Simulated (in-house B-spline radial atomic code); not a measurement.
# Og¹⁰⁺: excited configurations

How much energy does it take to promote electrons of Og¹⁰⁺ to other shells? Each configuration is solved by itself and compared with the reference.

Method: scalar-relativistic (spin-free one-electron X2C) PW91, spin-polarised, spherical fractional occupations, Fermi nucleus, basis-set limit. Code: in-house B-spline radial atomic code version 1.

### 1 The system

| Property | Result |
| --- | --- |
| element | oganesson (Z = 118) |
| charge | +10 |
| electrons | 108 |
| configuration | [Rn] 5f14 6d6 7s2 |
| Hamiltonian | scalar-relativistic (X2C) |
| nucleus | Fermi, rms radius 6.135 fm |

The outer shells:

[Rn] 5f14 6d6 7s2
```
[Rn] core
5f [↑↓][↑↓][↑↓][↑↓][↑↓][↑↓][↑↓]
6d [↑↓][↑ ][↑ ][↑ ][↑ ]
7s [↑↓]
```

Where spins are not typed, each open shell is filled with up spins first.

The configuration is taken from the isoelectronic series, and need not be the lowest at this charge.

Settings of the run:

```ini
Z = 118
electrons = 108.0
configuration = [Rn] 5f14 6d6 7s2
hamiltonian = x2c
method = pw91,pw91
spin_polarised = True
nucleus = fermi
rms_radius = 6.1351936736526005
mass_number = 295
atomic_mass = 295.216178
speed_of_light = 137.035999084
```

The reference is known from an earlier run: -54306.267195 hartree in all. Up to eight levels, counted from the top:

| orbital | occupation | energy (eV) | <r> (bohr) |
| --- | --- | --- | --- |
| 5f up | 7 | -297.61 | 0.6089 |
| 5f down | 7 | -296.81 | 0.6072 |
| 6p up | 3 | -254.64 | 0.9684 |
| 6p down | 3 | -251.64 | 0.9649 |
| 6d up | 5 | -169.87 | 1.191 |
| 6d down | 1 | -166.32 | 1.193 |
| 7s up | 1 | -149.46 | 1.539 |
| 7s down | 1 | -146.79 | 1.551 |

### 2 Run with 1s2 2s2 2p6 3s2 3p6 3d10 4s2 4p6 4d10 4f14 5s2 5p6 5d5,4 5f14 6s2 6p6 6d3,3 7s2 8p1,0

In configurations, two counts after a shell (as in p1,2) give the electrons with spin up and with spin down.

Settings: those of step 1 with these lines changed.

```diff
@@ -2,3 +2,3 @@
 electrons = 108.0
-configuration = [Rn] 5f14 6d6 7s2
+configuration = 1s2 2s2 2p6 3s2 3p6 3d10 4s2 4p6 4d10 4f14 5s2 5p6 5d5,4 5f14 6s2 6p6 6d3,3 7s2 8p1,0
 hamiltonian = x2c
```

Results of the run (chosen fields of its result record, rounded):

```text
{
  "status": "converged",
  "iterations": 10,
  "energy [hartree]": {"total": -54288.7026226, "kinetic": 82830.9174346, "nuclear": -154694.09368, "coulomb": 18377.5251628, "xc": -803.051539624},
  "orbitals [hartree, bohr; first row names the columns]": [
    ["name", "occ", "eps", "<r>"],
    ["1s up", 1.0, -8131.1047, 0.0077234],
    ["1s down", 1.0, -8131.1038, 0.0077234],
    ["2s up", 1.0, -1705.4843, 0.035726],
    ["2s down", 1.0, -1705.4693, 0.035726],
    ["2p up", 3.0, -1255.7261, 0.037359],
    ["2p down", 3.0, -1255.7112, 0.037359],
    ["3s up", 1.0, -468.28741, 0.096627],
    ["3s down", 1.0, -468.27896, 0.096627],
    ["3p up", 3.0, -349.02214, 0.10704],
    ["3p down", 3.0, -349.01401, 0.10704],
    ["3d up", 5.0, -274.61695, 0.1013],
    ["3d down", 5.0, -274.60424, 0.1013],
    ["4s up", 1.0, -142.43346, 0.20776],
    ["4s down", 1.0, -142.41813, 0.20777],
    ["4p up", 3.0, -103.74079, 0.23556],
    ["4p down", 3.0, -103.72806, 0.23556],
    ["4d up", 5.0, -76.019885, 0.24671],
    ["4d down", 5.0, -76.005375, 0.2467],
    ["4f up", 7.0, -53.103418, 0.23322],
    ["4f down", 7.0, -53.089118, 0.2332],
    ["5s up", 1.0, -43.893285, 0.4069],
    ["5s down", 1.0, -43.853866, 0.4068],
    ["5p up", 3.0, -30.695402, 0.47206],
    ["5p down", 3.0, -30.649119, 0.47206],
    ["5d up", 5.0, -20.451445, 0.53233],
    ["5d down", 4.0, -20.406368, 0.53252],
    ["5f up", 7.0, -11.714295, 0.60082],
    ["5f down", 7.0, -11.675229, 0.60143],
    ["6s up", 1.0, -13.910596, 0.79099],
    ["6s down", 1.0, -13.891191, 0.79157],
    ["6p up", 3.0, -9.8414196, 0.95287],
    ["6p down", 3.0, -9.8295762, 0.95338],
    ["6d up", 3.0, -6.6125648, 1.1629],
    ["6d down", 3.0, -6.6031174, 1.1635],
    ["7s up", 1.0, -5.7551002, 1.506],
    ["7s down", 1.0, -5.7462149, 1.5093],
    ["8p up", 1.0, -2.6526803, 3.0121]
  ],
  "sum_r [bohr^k]": {"-1": 1448.0, "1": 46.88178, "2": 44.37117},
  "energy_minus_base [hartree]": 17.5645726
}
```

Wall time 0.31 s (1 thread, shared host).

energy_minus_base is the energy less that of the reference run.

### 3 Run with 1s2 2s2 2p6 3s2 3p6 3d10 4s2 4p6 4d10 4f14 5s2 5p6 5d10 5f7,6 6s2 6p6 6d3,3 7s2 8f0,1

Settings of the run:

```ini
Z = 118
electrons = 108.0
configuration = 1s2 2s2 2p6 3s2 3p6 3d10 4s2 4p6 4d10 4f14 5s2 5p6 5d10 5f7,6 6s2 6p6 6d3,3 7s2 8f0,1
hamiltonian = x2c
method = pw91,pw91
spin_polarised = True
nucleus = fermi
rms_radius = 6.1351936736526005
mass_number = 295
atomic_mass = 295.216178
speed_of_light = 137.035999084
```

Result record:

```text
{
  "status": "converged",
  "iterations": 10,
  "energy [hartree]": {"total": -54296.3988214, "kinetic": 82839.5817917, "nuclear": -154709.022143, "coulomb": 18376.277264, "xc": -803.235733674},
  "orbitals [hartree, bohr; first row names the columns]": [
    ["name", "occ", "eps", "<r>"],
    ["1s up", 1.0, -8130.972, 0.0077234],
    ["1s down", 1.0, -8130.972, 0.0077234],
    ["2s up", 1.0, -1705.36, 0.035726],
    ["2s down", 1.0, -1705.3595, 0.035726],
    ["2p up", 3.0, -1255.604, 0.03736],
    ["2p down", 3.0, -1255.6033, 0.03736],
    ["3s up", 1.0, -468.26649, 0.096632],
    ["3s down", 1.0, -468.25479, 0.096631],
    ["3p up", 3.0, -349.00786, 0.10705],
    ["3p down", 3.0, -348.9943, 0.10704],
    ["3d up", 5.0, -274.59366, 0.10131],
    ["3d down", 5.0, -274.58223, 0.10131],
    ["4s up", 1.0, -142.42672, 0.20777],
    ["4s down", 1.0, -142.41833, 0.20777],
    ["4p up", 3.0, -103.73567, 0.23557],
    ["4p down", 3.0, -103.72921, 0.23557],
    ["4d up", 5.0, -76.014763, 0.24674],
    ["4d down", 5.0, -76.007462, 0.24673],
    ["4f up", 7.0, -53.108085, 0.23323],
    ["4f down", 7.0, -53.096485, 0.23322],
    ["5s up", 1.0, -43.911571, 0.40704],
    ["5s down", 1.0, -43.882541, 0.40696],
    ["5p up", 3.0, -30.725485, 0.47237],
    ["5p down", 3.0, -30.689807, 0.4723],
    ["5d up", 5.0, -20.492669, 0.53291],
    ["5d down", 5.0, -20.455592, 0.53295],
    ["5f up", 7.0, -11.767892, 0.60196],
    ["5f down", 6.0, -11.732782, 0.60234],
    ["6s up", 1.0, -13.987803, 0.79168],
    ["6s down", 1.0, -13.965215, 0.79234],
    ["6p up", 3.0, -9.925258, 0.95338],
    ["6p down", 3.0, -9.9130385, 0.95441],
    ["6d up", 3.0, -6.6970963, 1.1631],
    ["6d down", 3.0, -6.6926839, 1.1645],
    ["7s up", 1.0, -5.8367894, 1.5071],
    ["7s down", 1.0, -5.8368872, 1.5076],
    ["8f down", 1.0, -1.651005, 4.367]
  ],
  "sum_r [bohr^k]": {"-1": 1448.125, "1": 48.19808, "2": 55.64193},
  "energy_minus_base [hartree]": 9.86837387
}
```

Run time: 0.64 s. Hardware: 1 thread, shared host.

### 4 Configuration 1s2 2s2 2p6 3s2 3p6 3d10 4s2 4p6 4d10 4f14 5s2 5p6 5d4,5 5f14 6s2 6p6 6d3,3 7s2 7f0,1

Settings of the run:

```ini
Z = 118
electrons = 108.0
configuration = 1s2 2s2 2p6 3s2 3p6 3d10 4s2 4p6 4d10 4f14 5s2 5p6 5d4,5 5f14 6s2 6p6 6d3,3 7s2 7f0,1
hamiltonian = x2c
method = pw91,pw91
spin_polarised = True
nucleus = fermi
rms_radius = 6.1351936736526005
mass_number = 295
atomic_mass = 295.216178
speed_of_light = 137.035999084
```

Result record:

```text
{
  "status": "converged",
  "iterations": 10,
  "energy [hartree]": {"total": -54288.4476168, "kinetic": 82830.2023373, "nuclear": -154695.376156, "coulomb": 18379.7899995, "xc": -803.063797643},
  "orbitals [hartree, bohr; first row names the columns]": [
    ["name", "occ", "eps", "<r>"],
    ["1s up", 1.0, -8131.0919, 0.0077234],
    ["1s down", 1.0, -8131.0922, 0.0077234],
    ["2s up", 1.0, -1705.4514, 0.035726],
    ["2s down", 1.0, -1705.4661, 0.035726],
    ["2p up", 3.0, -1255.6932, 0.037359],
    ["2p down", 3.0, -1255.7076, 0.037359],
    ["3s up", 1.0, -468.25583, 0.096627],
    ["3s down", 1.0, -468.26458, 0.096627],
    ["3p up", 3.0, -348.99071, 0.10704],
    ["3p down", 3.0, -348.99924, 0.10704],
    ["3d up", 5.0, -274.58083, 0.1013],
    ["3d down", 5.0, -274.59385, 0.1013],
    ["4s up", 1.0, -142.3955, 0.20777],
    ["4s down", 1.0, -142.41075, 0.20776],
    ["4p up", 3.0, -103.70569, 0.23556],
    ["4p down", 3.0, -103.71827, 0.23556],
    ["4d up", 5.0, -75.982989, 0.2467],
    ["4d down", 5.0, -75.997386, 0.24671],
    ["4f up", 7.0, -53.066126, 0.2332],
    ["4f down", 7.0, -53.08057, 0.23322],
    ["5s up", 1.0, -43.832055, 0.40681],
    ["5s down", 1.0, -43.871907, 0.4069],
    ["5p up", 3.0, -30.627823, 0.47207],
    ["5p down", 3.0, -30.674482, 0.47206],
    ["5d up", 4.0, -20.385498, 0.53254],
    ["5d down", 5.0, -20.430636, 0.53234],
    ["5f up", 7.0, -11.654547, 0.60146],
    ["5f down", 7.0, -11.69361, 0.60087],
    ["6s up", 1.0, -13.871149, 0.79159],
    ["6s down", 1.0, -13.890572, 0.79111],
    ["6p up", 3.0, -9.8098345, 0.95352],
    ["6p down", 3.0, -9.8232888, 0.95305],
    ["6d up", 3.0, -6.58469, 1.164],
    ["6d down", 3.0, -6.596011, 1.1635],
    ["7s up", 1.0, -5.7306144, 1.5098],
    ["7s down", 1.0, -5.7416023, 1.5095],
    ["7f down", 1.0, -2.3838835, 2.8645]
  ],
  "sum_r [bohr^k]": {"-1": 1448.011, "1": 46.74327, "2": 43.53816},
  "energy_minus_base [hartree]": 17.8195785
}
```

It took 0.3 s on 1 thread, shared host.

### 5 Run with 1s2 2s2 2p6 3s2 3p6 3d10 4s2 4p6 4d10 4f14 5s2 5p6 5d4,5 5f14 6s2 6p6 6d2,4 7s2 8d0,1

Settings of the run:

```ini
Z = 118
electrons = 108.0
configuration = 1s2 2s2 2p6 3s2 3p6 3d10 4s2 4p6 4d10 4f14 5s2 5p6 5d4,5 5f14 6s2 6p6 6d2,4 7s2 8d0,1
hamiltonian = x2c
method = pw91,pw91
spin_polarised = True
nucleus = fermi
rms_radius = 6.1351936736526005
mass_number = 295
atomic_mass = 295.216178
speed_of_light = 137.035999084
```

Result record:

```text
{
  "status": "converged",
  "iterations": 10,
  "energy [hartree]": {"total": -54288.2157202, "kinetic": 82830.1065552, "nuclear": -154687.626838, "coulomb": 18372.3537089, "xc": -803.049146009},
  "orbitals [hartree, bohr; first row names the columns]": [
    ["name", "occ", "eps", "<r>"],
    ["1s up", 1.0, -8131.1578, 0.0077234],
    ["1s down", 1.0, -8131.1581, 0.0077234],
    ["2s up", 1.0, -1705.5155, 0.035726],
    ["2s down", 1.0, -1705.5369, 0.035726],
    ["2p up", 3.0, -1255.7575, 0.037359],
    ["2p down", 3.0, -1255.7784, 0.037359],
    ["3s up", 1.0, -468.32596, 0.096627],
    ["3s down", 1.0, -468.33733, 0.096627],
    ["3p up", 3.0, -349.06109, 0.10704],
    ["3p down", 3.0, -349.07202, 0.10704],
    ["3d up", 5.0, -274.64997, 0.1013],
    ["3d down", 5.0, -274.66763, 0.1013],
    ["4s up", 1.0, -142.46379, 0.20777],
    ["4s down", 1.0, -142.48469, 0.20776],
    ["4p up", 3.0, -103.77415, 0.23556],
    ["4p down", 3.0, -103.79158, 0.23556],
    ["4d up", 5.0, -76.050928, 0.2467],
    ["4d down", 5.0, -76.071044, 0.24671],
    ["4f up", 7.0, -53.134784, 0.23319],
    ["4f down", 7.0, -53.15447, 0.23322],
    ["5s up", 1.0, -43.896119, 0.40681],
    ["5s down", 1.0, -43.947344, 0.40689],
    ["5p up", 3.0, -30.691874, 0.47206],
    ["5p down", 3.0, -30.748792, 0.47204],
    ["5d up", 4.0, -20.449011, 0.53244],
    ["5d down", 5.0, -20.504563, 0.53238],
    ["5f up", 7.0, -11.715326, 0.60098],
    ["5f down", 7.0, -11.769364, 0.60118],
    ["6s up", 1.0, -13.921088, 0.79076],
    ["6s down", 1.0, -13.974072, 0.79166],
    ["6p up", 3.0, -9.8469978, 0.95241],
    ["6p down", 3.0, -9.915042, 0.95342],
    ["6d up", 2.0, -6.6145141, 1.1636],
    ["6d down", 4.0, -6.6889412, 1.1624],
    ["7s up", 1.0, -5.7644952, 1.5111],
    ["7s down", 1.0, -5.8231189, 1.5055],
    ["8d down", 1.0, -2.14165, 3.548]
  ],
  "sum_r [bohr^k]": {"-1": 1447.945, "1": 47.41436, "2": 48.32823},
  "energy_minus_base [hartree]": 18.0514751
}
```

Wall time 0.31 s (1 thread, shared host).

### 6 1s2 2s2 2p6 3s2 3p6 3d10 4s2 4p6 4d10 4f14 5s2 5p6 5d10 5f14 6s2 6p6 6d2,4 7s2

Settings of the run:

```ini
Z = 118
electrons = 108.0
configuration = 1s2 2s2 2p6 3s2 3p6 3d10 4s2 4p6 4d10 4f14 5s2 5p6 5d10 5f14 6s2 6p6 6d2,4 7s2
hamiltonian = x2c
method = pw91,pw91
spin_polarised = True
nucleus = fermi
rms_radius = 6.1351936736526005
mass_number = 295
atomic_mass = 295.216178
speed_of_light = 137.035999084
```

Result record:

```text
{
  "status": "converged",
  "iterations": 10,
  "energy [hartree]": {"total": -54306.1698945, "kinetic": 82846.1291204, "nuclear": -154820.202968, "coulomb": 18472.7074523, "xc": -804.803499555},
  "orbitals [hartree, bohr; first row names the columns]": [
    ["name", "occ", "eps", "<r>"],
    ["1s up", 1.0, -8130.0149, 0.0077234],
    ["1s down", 1.0, -8130.0149, 0.0077234],
    ["2s up", 1.0, -1704.3697, 0.035726],
    ["2s down", 1.0, -1704.3755, 0.035726],
    ["2p up", 3.0, -1254.612, 0.03736],
    ["2p down", 3.0, -1254.6176, 0.03736],
    ["3s up", 1.0, -467.23793, 0.096631],
    ["3s down", 1.0, -467.2408, 0.096631],
    ["3p up", 3.0, -347.97893, 0.10704],
    ["3p down", 3.0, -347.98168, 0.10705],
    ["3d up", 5.0, -273.56409, 0.10131],
    ["3d down", 5.0, -273.56869, 0.10131],
    ["4s up", 1.0, -141.42529, 0.20779],
    ["4s down", 1.0, -141.43058, 0.20779],
    ["4p up", 3.0, -102.74392, 0.23561],
    ["4p down", 3.0, -102.74844, 0.23561],
    ["4d up", 5.0, -75.025005, 0.24679],
    ["4d down", 5.0, -75.030333, 0.2468],
    ["4f up", 7.0, -52.108085, 0.23332],
    ["4f down", 7.0, -52.113193, 0.23333],
    ["5s up", 1.0, -42.955959, 0.40738],
    ["5s down", 1.0, -42.967046, 0.40737],
    ["5p up", 3.0, -29.798773, 0.47325],
    ["5p down", 3.0, -29.808808, 0.47324],
    ["5d up", 5.0, -19.600694, 0.53494],
    ["5d down", 5.0, -19.610722, 0.53508],
    ["5f up", 7.0, -10.917358, 0.60768],
    ["5f down", 7.0, -10.932045, 0.60854],
    ["6s up", 1.0, -13.25616, 0.79775],
    ["6s down", 1.0, -13.288501, 0.79927],
    ["6p up", 3.0, -9.279771, 0.96592],
    ["6p down", 3.0, -9.3345555, 0.96765],
    ["6d up", 2.0, -6.1506854, 1.1922],
    ["6d down", 4.0, -6.2152306, 1.1912],
    ["7s up", 1.0, -5.4244532, 1.5473],
    ["7s down", 1.0, -5.4728679, 1.5412]
  ],
  "sum_r [bohr^k]": {"-1": 1449.061, "1": 44.87657, "2": 35.78073},
  "energy_minus_base [hartree]": 0.0973007256
}
```

Run time: 0.3 s. Hardware: 1 thread, shared host.

### 7 All configurations in order

| net move | configuration | 2|M_S|+1 | energy above the reference (eV) | largest <r> (bohr) |
| --- | --- | --- | --- | --- |
| same shells, spins typed | 1s2 2s2 2p6 3s2 3p6 3d10 4s2 4p6 4d10 4f14 5s2 5p6 5d10 5f14 6s2 6p6 6d2,4 7s2 | 3 | 2.648 | 1.55 |
| 5f → 8f, spins typed | 1s2 2s2 2p6 3s2 3p6 3d10 4s2 4p6 4d10 4f14 5s2 5p6 5d10 5f7,6 6s2 6p6 6d3,3 7s2 8f0,1 | 1 | 268.53 | 4.37 |
| 5d → 8p, spins typed | 1s2 2s2 2p6 3s2 3p6 3d10 4s2 4p6 4d10 4f14 5s2 5p6 5d5,4 5f14 6s2 6p6 6d3,3 7s2 8p1,0 | 3 | 477.96 | 3.01 |
| 5d → 7f, spins typed | 1s2 2s2 2p6 3s2 3p6 3d10 4s2 4p6 4d10 4f14 5s2 5p6 5d4,5 5f14 6s2 6p6 6d3,3 7s2 7f0,1 | 3 | 484.90 | 2.86 |
| 5d → 8d, spins typed | 1s2 2s2 2p6 3s2 3p6 3d10 4s2 4p6 4d10 4f14 5s2 5p6 5d4,5 5f14 6s2 6p6 6d2,4 7s2 8d0,1 | 5 | 491.21 | 3.55 |

The lowest of them is same shells, spins typed at 2.648 eV and the highest 5d → 8d, spins typed at 491.21 eV. 4 of them lie more than 60 % above minus the reference's highest level (146.79 eV), in the range where a state can decay by emitting an electron. The reference has 2|M_S|+1 = 5; 4 of the configurations differ from it in spin. These are spherical averages at the typed spins, not spectroscopic levels.
